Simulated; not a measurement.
# AlGeH7OSi: vertical energies of changing the electron count

What does it cost to change the electron count of AlGeH7OSi? A script is to give vertical energies of changing the electron count; the system is AlGeH7OSi. SMILES: [AlH2][SiH2][O][GeH3].

Computed with the Python package of the program. Level of theory: PBE0+D4/def2-SVP.

**1. Starting point**

Bond lengths: Al1–Si2 2.307 Å, Si2–O3 1.701 Å, O3–Ge4 1.763 Å, Al1–H5 1.644 Å, Al1–H6 1.634 Å, Si2–H7 1.478 Å, Si2–H8 1.433 Å, Ge4–H9 1.466 Å, Ge4–H10 1.597 Å, Ge4–H11 1.578 Å. Angles (14 of 16 angles, heavy atoms first): Al1–Si2–O3 109.4°, Si2–O3–Ge4 110.1°, Al1–Si2–H7 107.7°, Al1–Si2–H8 111.6°, O3–Si2–H7 108.5°, O3–Si2–H8 110.2°, Si2–Al1–H5 121.0°, Si2–Al1–H6 122.4°, O3–Ge4–H9 112.3°, O3–Ge4–H10 107.2°, O3–Ge4–H11 108.1°, H7–Si2–H8 109.4°, H5–Al1–H6 116.6°, H9–Ge4–H10 110.9°.

The script holds or builds the structure itself.

**2. The code**

The input, ip_algeh7osi.py:

```python
# -*- coding: utf-8 -*-
"""Vertical ionisation energy of AlGeH7OSi."""

import dft as az


def total_energy(molecule, charge=0, unpaired=0):
    calc = molecule.calculation().basis(gaussian="def2-SVP").functional("pbe0", dispersion="d4")
    if charge:
        calc = calc.charge(charge)
    if unpaired:
        calc = calc.spin("collinear", total=unpaired)
    return calc.run().report["free_energy_ev"]

geometry_ang = [
    ("Al", [-0.9386, 1.8258, 0.7283]),
    ("Si", [-0.218, -0.3259, 1.1447]),
    ("O", [1.2797, -0.5787, 0.3789]),
    ("Ge", [1.0311, -1.0106, -1.312]),
    ("H", [-1.2611, 2.3281, -0.8039]),
    ("H", [-1.224, 2.9012, 1.9253]),
    ("H", [-0.0263, -0.4618, 2.604]),
    ("H", [-1.172, -1.2969, 0.6974]),
    ("H", [2.2956, -1.215, -2.0253]),
    ("H", [0.1451, -2.339, -1.3336]),
    ("H", [0.1538, 0.1158, -1.983]),
]
algeh7osi = az.Crystal.molecule()
for symbol, xyz in geometry_ang:
    algeh7osi = algeh7osi.atom(symbol, xyz)

# delta-SCF style differences, no relaxation
parent = total_energy(algeh7osi, 0, 0)
cation = total_energy(algeh7osi, 1, 1)
print(f"E(N)   = {parent:.5f} eV")
print(f"E(N-1) = {cation:.5f} eV  (1 unpaired)")
print(f"vertical ionisation energy {cation - parent:.3f} eV")
```

**3. The input behind the calls**

The engine receives this input (first run):

```yaml
crystal:
  periodic: [false, false, false]
  atoms:
    - { symbol: Al, position_ang: [-0.9386, 1.8258, 0.7283] }
    - { symbol: Si, position_ang: [-0.218, -0.3259, 1.1447] }
    - { symbol: O, position_ang: [1.2797, -0.5787, 0.3789] }
    - { symbol: Ge, position_ang: [1.0311, -1.0106, -1.312] }
    - { symbol: H, position_ang: [-1.2611, 2.3281, -0.8039] }
    - { symbol: H, position_ang: [-1.224, 2.9012, 1.9253] }
    - { symbol: H, position_ang: [-0.0263, -0.4618, 2.604] }
    - { symbol: H, position_ang: [-1.172, -1.2969, 0.6974] }
    - { symbol: H, position_ang: [2.2956, -1.215, -2.0253] }
    - { symbol: H, position_ang: [0.1451, -2.339, -1.3336] }
    - { symbol: H, position_ang: [0.1538, 0.1158, -1.983] }
basis:
  gaussian:
    orbitals: def2-SVP
hamiltonian:
  xc: pbe0
  dispersion: d4
```

**4. Launch**

Launch:

```console
> python ip_algeh7osi.py
```

The program printed:

```text
E(N)   = -73124.68503 eV
E(N-1) = -73115.47473 eV  (1 unpaired)
vertical ionisation energy 9.210 eV
```

It took 7.9 s on 1 thread of AMD EPYC 9B45 (Zen 5), shared host; peak memory 0.45 GiB.

**5. Inputs of later runs**

The engine's inputs for the other runs:

Run 2, against run 1:

```diff
@@ -20,0 +21,4 @@
+magnetization:
+  spin_polarized: true
+  initial_magnetization: 1.0
+total_charge: 1.0
```

**6. The runs side by side**

From the records of these 2 runs:

```csv
run,system,unpaired or total moment,energy (eV),<S²>,SCF cycles,CPU time (s)
1,AlGeH7OSi,not set,-73124.6850,0.00,17,2.1
2,"AlGeH7OSi, charge +1",1,-73115.4747,0.76,35,5.5
```

Totals carry meaning only in balanced differences at one level of theory.

**7. Results**

```
                  quantity     value
vertical ionisation energy  9.210 eV
             runs compared         2
```

In words: The ionisation energy is a difference of two total energies at the neutral geometry. At this unrelaxed geometry removing an electron costs 9.21 eV. The geometry is a force-field or estimated start, not a minimum of this method, and the basis set is short of its limit. All parts are taken at fixed geometry, without zero-point energy. At an unrelaxed start these energies can be a whole eV from those at the minimum, and a small affinity can change sign.
